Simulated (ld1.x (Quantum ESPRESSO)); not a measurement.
**Pseudopotential generation for Rb: TM, PBEsol**

Aim: build the potential from the settings below, then test how well it stands in for the atom: other configurations, scattering, ghost states and the plane-wave cutoff that it needs.

Method: ld1.x (Quantum ESPRESSO) 7.5, PBEsol, scalar-relativistic.

### Step 1. Settings

The settings as typed:

| Quantity | Value |
| --- | --- |
| element | rubidium (Rb, Z = 37) |
| type | norm-conserving Troullier–Martins (Kleinman–Bylander form) |
| frozen core | [Ar] 3d10 |
| valence charge | 9 |
| reference configuration | 4s2 4p6 5s1 5p0 |
| partial waves | 4s (bound): rc 2.40 bohr; 4d channel at 0.35 Ry: rc 1.95 bohr; 4p (bound): rc 1.90 bohr |
| occupied shells without a wave | 5s |
| local potential | the p channel |
| core correction | Bessel-smoothed model core, default radius (core density twice the valence density) |

The outer shells as boxes (Hund's rule for the drawing; the calculation is spin-unpolarised):

```
[Ar] core
3d [↑↓][↑↓][↑↓][↑↓][↑↓]
4s [↑↓]
4p [↑↓][↑↓][↑↓]
5s [↑ ]
5p [  ][  ][  ]
```

### Step 2. The generation run

Input file Rb.in:

```
 &input
   title='Rb', zed=37., rel=1, dft='PBESOL', iswitch=3,
   config='[Kr] 4d-2 5s1 5p0',
   nld=3, rlderiv=2.60, eminld=-4.0, emaxld=5.0, deld=0.02
 /
 &inputp
   pseudotype=2, tm=.true., lloc=1,
   nlcc=.true., new_core_ps=.true.,
   file_pseudopw='Rb.UPF', file_wfcaegen='ae.wfc', file_wfcncgen='nc.wfc', file_beta='beta', file_chi='chi'
 /
3
4S  1  0   2.00   0.00  2.40  2.40  0.0
4D  3  2  -2.00   0.35  1.95  1.95  0.0
4P  2  1   6.00   0.00  1.90  1.90  0.0
 &test
   configts(1)='4s2 4p6 5s1 5p0'
 /
```

Command:

```bash
$ ld1.x < Rb.in > Rb.out
```

The output, Rb.out (without the banner and most projector matrices):

```text
     Program LD1 v.7.5
     --------------------------- All-electron run ----------------------------

     Rb
     scalar relativistic calculation

     atomic number is 37.00
     dft =PBESOL   lsd =0 sic =0 latt =0  beta=0.20 tr2=1.0E-14
     Exchange-correlation= PBESOL
                           (   1   4  10   8   0   0   0)
     mesh =1219 r(mesh) = 100.89517 a.u. xmin = -7.00 dx = 0.01250
     1 Ry =  13.60569312 eV, c = 137.03599908

     n l     nl                  e(Ry)          e(Ha)          e(eV)
     1 0     1S 1( 2.00)     -1104.1761      -552.0880    -15023.0808
     2 0     2S 1( 2.00)      -147.5052       -73.7526     -2006.9111
     2 1     2P 1( 6.00)      -130.7933       -65.3966     -1779.5330
     3 0     3S 1( 2.00)       -21.8699       -10.9349      -297.5545
     3 1     3P 1( 6.00)       -16.5117        -8.2559      -224.6534
     4 0     4S 1( 2.00)        -2.3450        -1.1725       -31.9055
     4 1     4P 1( 6.00)        -1.1744        -0.5872       -15.9783
     3 2     3D 1(10.00)        -7.6431        -3.8216      -103.9899
     5 0     5S 1( 1.00)        -0.1633        -0.0817        -2.2222
     5 1     5P 1( 0.00)        -0.0542        -0.0271        -0.7372

     final scf error:  4.3E-15 reached in  36 iterations

     Etot =   -5958.688803 Ry,   -2979.344401 Ha,  -81072.091263 eV

     Ekin =    6102.143160 Ry,    3051.071580 Ha,   83023.887221 eV
     Encl =  -14364.473601 Ry,   -7182.236801 Ha, -195438.619689 eV
     Eh   =    2501.207354 Ry,    1250.603677 Ha,   34030.659694 eV
     Exc  =    -197.565715 Ry,     -98.782857 Ha,   -2688.018490 eV

     normalization and overlap integrals

     s(1S/1S) =  1.000000  <r> =   0.0403  <r2> =    0.0022  r(max) =   0.0264
     s(2S/2S) =  1.000000  <r> =   0.1779  <r2> =    0.0373  r(max) =   0.1498
     s(2P/2P) =  1.000000  <r> =   0.1552  <r2> =    0.0294  r(max) =   0.1196
     s(3S/3S) =  1.000000  <r> =   0.5110  <r2> =    0.2999  r(max) =   0.4500
     s(3P/3P) =  1.000000  <r> =   0.5191  <r2> =    0.3150  r(max) =   0.4444
     s(4S/4S) =  1.000000  <r> =   1.4551  <r2> =    2.4163  r(max) =   1.2543
     s(4P/4P) =  1.000000  <r> =   1.7257  <r2> =    3.4616  r(max) =   1.4213
     s(3D/3D) =  1.000000  <r> =   0.5255  <r2> =    0.3385  r(max) =   0.3922
     s(5S/5S) =  1.000000  <r> =   5.2495  <r2> =   31.6614  r(max) =   4.4330
     s(5P/5P) =  1.000000  <r> =   7.5310  <r2> =   65.6566  r(max) =   6.1354

     ------------------------ End of All-electron run ------------------------

     --------------------- Generating NC pseudopotential ---------------------

      Generating local pot.: lloc=1, matching radius rcloc =   1.9000

      Computing core charge for nlcc:

       r > 0.93 : true rho core
      Core charge pseudized with two Bessel functions
      Integrated core pseudo-charge :  14.43

      Wfc   4S  rcut= 2.373  Using Troullier-Martins method

      Wfc   4D  rcut= 1.943  Using Troullier-Martins method

     ------------------- End of pseudopotential generation -------------------

     [... the all-electron block is printed once more ...]


     Computing logarithmic derivative in   2.60609
     Computing logarithmic derivative in   2.60609
     Computing the partial wave expansion
     R is outside the sphere for l=    0 j= 0.00
       no projector for channel:   1
     R is outside the sphere for l=    2 j= 0.00

     ---------------------- Testing the pseudopotential ----------------------

     Rb
     scalar relativistic calculation

     atomic number is 37.00   valence charge is  9.00
     dft =PBESOL   lsd =0 sic =0 latt =0  beta=0.20 tr2=1.0E-14
     mesh =1219 r(mesh) = 100.89517 xmin = -7.00 dx = 0.01250

     n l     nl             e AE (Ry)        e PS (Ry)    De AE-PS (Ry)
     1 0     4S   1( 2.00)       -2.34501       -2.34501       -0.00000
     2 1     4P   1( 6.00)       -1.17438       -1.17439        0.00001
     2 0     5S   1( 1.00)       -0.16333       -0.17163        0.00830  !
     3 1     5P   1( 0.00)       -0.05418       -0.05442        0.00024

     eps = 8.4E-15  iter = 20

     Etot =   -5958.688803 Ry,   -2979.344401 Ha,  -81072.091263 eV
     Etotps =   -87.057992 Ry,     -43.528996 Ha,   -1184.484323 eV

     Ekin =      13.778645 Ry,       6.889322 Ha,     187.468015 eV
     Encl =     -93.226326 Ry,     -46.613163 Ha,   -1268.408782 eV
     Ehrt =      38.905313 Ry,      19.452656 Ha,     529.333748 eV
     Ecxc =     -47.262828 Ry,     -23.631414 Ha,    -643.043536 eV
     (Ecc =     -37.993240 Ry,     -18.996620 Ha,    -516.924367 eV)
     Epseu=       0.747204 Ry,       0.373602 Ha,      10.166233 eV

     ---------------------- End of pseudopotential test ----------------------
```

Wall time 1.3 s (1 thread, shared host). (Generation and the later configuration tests together.)

All-electron and pseudo partial waves u(r) = r·R(r), from the program's wave files:

```
r (bohr)    4p AE   4p PS
   0.120   0.2195  0.0129
   0.240  -0.1883  0.0508
   0.360  -0.4020  0.1121
   0.480  -0.3186  0.1936
   0.600  -0.0891  0.2911
   0.720   0.1703  0.3990
   0.840   0.4011  0.5101
   0.960   0.5820  0.6160
   1.080   0.7103  0.7080
   1.200   0.7910  0.7781
   1.320   0.8323  0.8215
   1.440   0.8426  0.8371
   1.560   0.8299  0.8281
   1.680   0.8008  0.8006
   1.800   0.7609  0.7609
   1.920   0.7142  0.7142
   2.040   0.6639  0.6639
   2.160   0.6123  0.6123
   2.280   0.5611  0.5611
   2.400   0.5114  0.5114
   2.520   0.4641  0.4641
   2.640   0.4197  0.4197
   2.760   0.3783  0.3783
   2.880   0.3401  0.3401
   3.000   0.3051  0.3051
   3.120   0.2732  0.2732
```

### Step 3. Testing the new file in other configurations

Input file Rb.test.in:

```
 &input
   title='Rb', zed=37., rel=1, dft='PBESOL', iswitch=2,
   config='[Kr] 4d-2 5s1 5p0'
 /
 &test
   file_pseudo='Rb.UPF', nconf=6,
   configts(1)='4s2 4p6 5s1 5p0',
   configts(2)='4s2 4p6 5s0 5p0',
   configts(3)='4s2 4p6 5s0.5 5p0',
   configts(4)='4s2 4p6 5s0 5p1',
   configts(5)='4s1 4p6 5s1 5p0',
   configts(6)='4s2 4p5 5s1 5p0'
 /
```

Command:

```bash
$ ld1.x < Rb.test.in > Rb.test.out
```

Rb.test.out, the pseudopotential blocks, each with the warnings that came before it:

```text
     ---------------------- Testing the pseudopotential ----------------------

     Rb
     scalar relativistic calculation

     atomic number is 37.00   valence charge is  9.00
     dft =PBESOL   lsd =0 sic =0 latt =0  beta=0.20 tr2=1.0E-14
     mesh =1219 r(mesh) = 100.89517 xmin = -7.00 dx = 0.01250

     n l     nl             e AE (Ry)        e PS (Ry)    De AE-PS (Ry)
     1 0     4S   1( 2.00)       -2.34501       -2.34501       -0.00000
     2 1     4P   1( 6.00)       -1.17438       -1.17439        0.00001
     2 0     5S   1( 1.00)       -0.16333       -0.17163        0.00830  !
     3 1     5P   1( 0.00)       -0.05418       -0.05442        0.00024

     eps = 6.7E-15  iter = 20

     Etot =   -5958.688803 Ry,   -2979.344401 Ha,  -81072.091264 eV
     Etotps =   -87.057992 Ry,     -43.528996 Ha,   -1184.484324 eV

     Ekin =      13.778645 Ry,       6.889322 Ha,     187.468013 eV
     Encl =     -93.226326 Ry,     -46.613163 Ha,   -1268.408782 eV
     Ehrt =      38.905313 Ry,      19.452656 Ha,     529.333748 eV
     Ecxc =     -47.262828 Ry,     -23.631414 Ha,    -643.043536 eV
     (Ecc =     -37.993240 Ry,     -18.996620 Ha,    -516.924367 eV)
     Epseu=       0.747204 Ry,       0.373602 Ha,      10.166233 eV

     ---------------------- End of pseudopotential test ----------------------

     ---------------------- Testing the pseudopotential ----------------------

     Rb
     [...]
     n l     nl             e AE (Ry)        e PS (Ry)    De AE-PS (Ry)
     1 0     4S   1( 2.00)       -2.76499       -2.78528        0.02029  !
     2 1     4P   1( 6.00)       -1.59061       -1.60869        0.01808  !
     2 0     5S   1( 0.00)       -0.43469       -0.49302        0.05833  !
     3 1     5P   1( 0.00)       -0.25811       -0.07743       -0.18068  !

     eps = 5.6E-15  iter = 18

     Etot =   -5958.389741 Ry,   -2979.194870 Ha,  -81068.022321 eV
     Etotps =   -86.730183 Ry,     -43.365091 Ha,   -1180.024250 eV
     dEtot_ae =       0.299062 Ry
     dEtot_ps =       0.327809 Ry,   Delta E=      -0.028748 Ry

     [...]
     ---------------------- End of pseudopotential test ----------------------

     ---------------------- Testing the pseudopotential ----------------------

     Rb
     [...]
     n l     nl             e AE (Ry)        e PS (Ry)    De AE-PS (Ry)
     1 0     4S   1( 2.00)       -2.54021       -2.55085        0.01063  !
     2 1     4P   1( 6.00)       -1.36837       -1.37800        0.00963  !
     2 0     5S   1( 0.50)       -0.29712       -0.32558        0.02846  !
     3 1     5P   1( 0.00)       -0.16081       -0.05102       -0.10979  !

     eps = 4.9E-15  iter = 21

     Etot =   -5958.574056 Ry,   -2979.287028 Ha,  -81070.530057 eV
     Etotps =   -86.934386 Ry,     -43.467193 Ha,   -1182.802582 eV
     dEtot_ae =       0.114747 Ry
     dEtot_ps =       0.123606 Ry,   Delta E=      -0.008859 Ry

     [...]
     ---------------------- End of pseudopotential test ----------------------

     BEWARE! Errors in PS-KS equations
     Warning: n=1, l=0 expected 0 nodes, found 1
     Warning: n=2, l=1 expected 0 nodes, found 1
     Warning: n=3, l=1 expected 1 nodes, found 0
     ---------------------- Testing the pseudopotential ----------------------

     Rb
     [...]
     n l     nl             e AE (Ry)        e PS (Ry)    De AE-PS (Ry)
     1 0     4S   1( 2.00)       -2.45284       -2.78528        0.33244  !
     2 1     4P   1( 6.00)       -1.27989       -1.60869        0.32880  !
     2 0     5S   1( 0.00)       -0.20920       -0.19289       -0.01631  !
     3 1     5P   1( 1.00)       -0.09748       -0.00000       -0.09748  !

     eps = 3.7E-15  iter = 70

     Etot =   -5958.579114 Ry,   -2979.289557 Ha,  -81070.598870 eV
     Etotps =   -86.730181 Ry,     -43.365090 Ha,   -1180.024226 eV
     dEtot_ae =       0.109689 Ry
     dEtot_ps =       0.327811 Ry,   Delta E=      -0.218122 Ry

     [...]
     ---------------------- End of pseudopotential test ----------------------

     ---------------------- Testing the pseudopotential ----------------------

     Rb
     [...]
     n l     nl             e AE (Ry)        e PS (Ry)    De AE-PS (Ry)
     1 0     4S   1( 1.00)       -3.22497       -3.23317        0.00819  !
     2 1     4P   1( 6.00)       -2.00089       -1.99339       -0.00750  !
     2 0     5S   1( 1.00)       -0.59808       -0.63006        0.03198  !
     3 1     5P   1( 0.00)       -0.38965       -0.39784        0.00819  !

     eps = 6.2E-16  iter = 14

     Etot =   -5955.915003 Ry,   -2977.957501 Ha,  -81034.351792 eV
     Etotps =   -84.279212 Ry,     -42.139606 Ha,   -1146.677096 eV
     dEtot_ae =       2.773800 Ry
     dEtot_ps =       2.778780 Ry,   Delta E=      -0.004980 Ry

     [...]
     ---------------------- End of pseudopotential test ----------------------

     ---------------------- Testing the pseudopotential ----------------------

     Rb
     [...]
     n l     nl             e AE (Ry)        e PS (Ry)    De AE-PS (Ry)
     1 0     4S   1( 2.00)       -3.17124       -3.16254       -0.00871  !
     2 1     4P   1( 5.00)       -1.95658       -1.94846       -0.00812  !
     2 0     5S   1( 1.00)       -0.59324       -0.62019        0.02695  !
     3 1     5P   1( 0.00)       -0.38784       -0.39623        0.00840  !

     eps = 1.2E-15  iter = 14

     Etot =   -5957.134359 Ry,   -2978.567179 Ha,  -81050.941976 eV
     Etotps =   -85.505961 Ry,     -42.752980 Ha,   -1163.367859 eV
     dEtot_ae =       1.554444 Ry
     dEtot_ps =       1.552032 Ry,   Delta E=       0.002412 Ry

     [...]
     ---------------------- End of pseudopotential test ----------------------
```

1 test gave no usable energy difference (4s2 4p6 5s0 5p1).

Excitation and ionisation energies from 4s2 4p6 5s1 5p0, with the error of the potential.

| valence configuration | charge | ΔE all-electron (eV) | error AE − PS (meV) |
| --- | --- | --- | --- |
| 4s2 4p6 5s0 5p0 | +1 | 4.069 | -391 |
| 4s2 4p6 5s0.5 5p0 | +0.5 | 1.561 | -121 |
| 4s1 4p6 5s1 5p0 | +1 | 37.739 | -68 |
| 4s2 4p5 5s1 5p0 | +1 | 21.149 | +33 |

### Step 4. Logarithmic derivatives

Taken from the files of the generation run. The phase is arctan(r·u′/u) with u = r·R, unwrapped, with energies in Ry. A pole is an energy at which the radial function vanishes at the test radius. The pseudo phase is shifted by a multiple of π to meet the all-electron one at the reference energy. Levels narrower than the energy grid can be missing from the poles. The last column is the largest difference on the grid between −1 and +1 Ry.

| channel | radius (bohr) | reference (Ry) | poles AE | poles PS | window around the reference with phases within 0.05 rad (Ry) | largest difference near zero (rad) |
| --- | --- | --- | --- | --- | --- | --- |
| s | 2.61 | -2.35 | -2.10, 4.84 | -2.10, 3.15 | below -0.1 | 0.464 |
| p | 2.61 | -1.17 | -0.69 | -0.69 | below 1.6 | 0.009 |
| d | 2.61 | 0.35 | 1.60 | -3.30, 1.77 | -3.1 to 2.3 | 0.018 |

Phases (rad) along the scan:

| E (Ry) | s AE | s PS | p AE | p PS |
| --- | --- | --- | --- | --- |
| -4.00 | 1.324 | 1.324 | 1.350 | 1.350 |
| -3.52 | 1.281 | 1.280 | 1.328 | 1.327 |
| -3.04 | 1.176 | 1.174 | 1.295 | 1.295 |
| -2.56 | 0.146 | 0.139 | 1.241 | 1.240 |
| -2.08 | -1.583 | -1.584 | 1.125 | 1.124 |
| -1.60 | -1.724 | -1.728 | 0.622 | 0.620 |
| -1.12 | -1.797 | -1.804 | -1.242 | -1.242 |
| -0.64 | -1.867 | -1.883 | -1.588 | -1.589 |
| -0.16 | -1.959 | -1.999 | -1.704 | -1.706 |
| 0.32 | -2.115 | -2.236 | -1.786 | -1.790 |
| 0.80 | -2.454 | -2.917 | -1.876 | -1.885 |
| 1.28 | -3.248 | -3.976 | -2.010 | -2.033 |
| 1.76 | -4.019 | -4.395 | -2.277 | -2.354 |
| 2.24 | -4.342 | -4.561 | -2.959 | -3.193 |
| 2.72 | -4.489 | -4.654 | -3.883 | -4.044 |
| 3.20 | -4.573 | -4.719 | -4.290 | -4.367 |
| 3.68 | -4.628 | -4.775 | -4.460 | -4.509 |
| 4.16 | -4.668 | -4.836 | -4.552 | -4.589 |
| 4.64 | -4.700 | -4.918 | -4.610 | -4.642 |

### Step 5. Cutoff and ghost test in a Bessel basis

A separate test, outside the generator: the pseudo-atom's Hamiltonian at the reference potential is diagonalised in spherical Bessel functions j_l(qr) that vanish at 20 bohr, with q² up to the cutoff.

All-electron valence levels (Ry): 4s -2.3450, 5s -0.1633, 4p -1.1744, 5p -0.0542. The lowest levels of each channel (Ry) by cutoff; the last column sums, over occupied levels, occupation times the distance from the level at 400 Ry. A positive value at high cutoff is not a bound level.

| cutoff (Ry) | s #1 | s #2 | d #1 | p #1 | p #2 | f #1 | Σ f·Δε (mRy) |
| --- | --- | --- | --- | --- | --- | --- | --- |
| 8 | -2.3291 | -0.1715 | 0.0058 | -1.1276 | -0.0515 | 0.0832 | 312.9 |
| 10 | -2.3335 | -0.1716 | 0.0046 | -1.1577 | -0.0531 | 0.0832 | 123.3 |
| 15 | -2.3427 | -0.1716 | 0.0040 | -1.1675 | -0.0538 | 0.0832 | 46.0 |
| 18 | -2.3443 | -0.1716 | 0.0040 | -1.1682 | -0.0538 | 0.0832 | 38.7 |
| 25 | -2.3445 | -0.1716 | 0.0028 | -1.1724 | -0.0539 | 0.0832 | 12.9 |
| 30 | -2.3448 | -0.1716 | -1.2376 | -1.1738 | -0.0539 | 0.0832 | 3.8 |
| 40 | -2.3450 | -0.1716 | -3.1226 | -1.1742 | -0.0540 | 0.0832 | 1.2 |
| 45 | -2.3450 | -0.1716 | -3.1787 | -1.1742 | -0.0540 | 0.0832 | 1.0 |
| 50 | -2.3450 | -0.1716 | -3.1850 | -1.1743 | -0.0540 | 0.0832 | 0.7 |
| 55 | -2.3450 | -0.1716 | -3.2106 | -1.1743 | -0.0540 | 0.0832 | 0.4 |
| 60 | -2.3450 | -0.1716 | -3.2509 | -1.1744 | -0.0540 | 0.0832 | 0.1 |
| 400 | -2.3450 | -0.1716 | -3.3276 | -1.1744 | -0.0540 | 0.0832 | 0.0 |

The sum stays within 10 mRy from 30 Ry and within 1 mRy from 50 Ry. The sum leaves out empty levels, which can need more. Ghost test: ghost state, bound below the all-electron valence or empty levels of the same l: d at -45.3 eV.

### Step 6. Results

| quantity | value |
| --- | --- |
| cutoffs for 10 and 1 mRy, occupied levels | 30 Ry and 50 Ry |
| bound ghosts | d at -45.27 eV |
| largest miss of a reference level | 113 meV (5s) |
| largest test error (AE − PS) | -391 meV, for 4s2 4p6 5s0 5p0 (1 test unsolved) |
| largest phase difference near zero energy, channels read | 0.464 rad |

What this shows: A bound ghost (d) makes it unfit for use: electrons can fall into a state that the atom doesn't have. Already in the reference configuration the 5s level is off by 113 meV; it has no partial wave or projector of its own. The worst unpolarised test, 4s2 4p6 5s0 5p0, is off by 391 meV on 4.1 eV; by total energies transferability rates as poor. Of the tests 1 gave no usable energy difference, which is a warning in itself. By its cutoff, 30 Ry for the looser tolerance, it is soft on the atom at that tolerance. The slowest occupied level is 4p: taken alone it needs 30 Ry to come within 1 mRy, against 18 Ry for 4s. Near zero energy the largest phase difference among the channels read is 0.46 rad, in the s channel. The pseudo curves have a pole with no partner nearby in the atom's: d at -3.30 Ry.
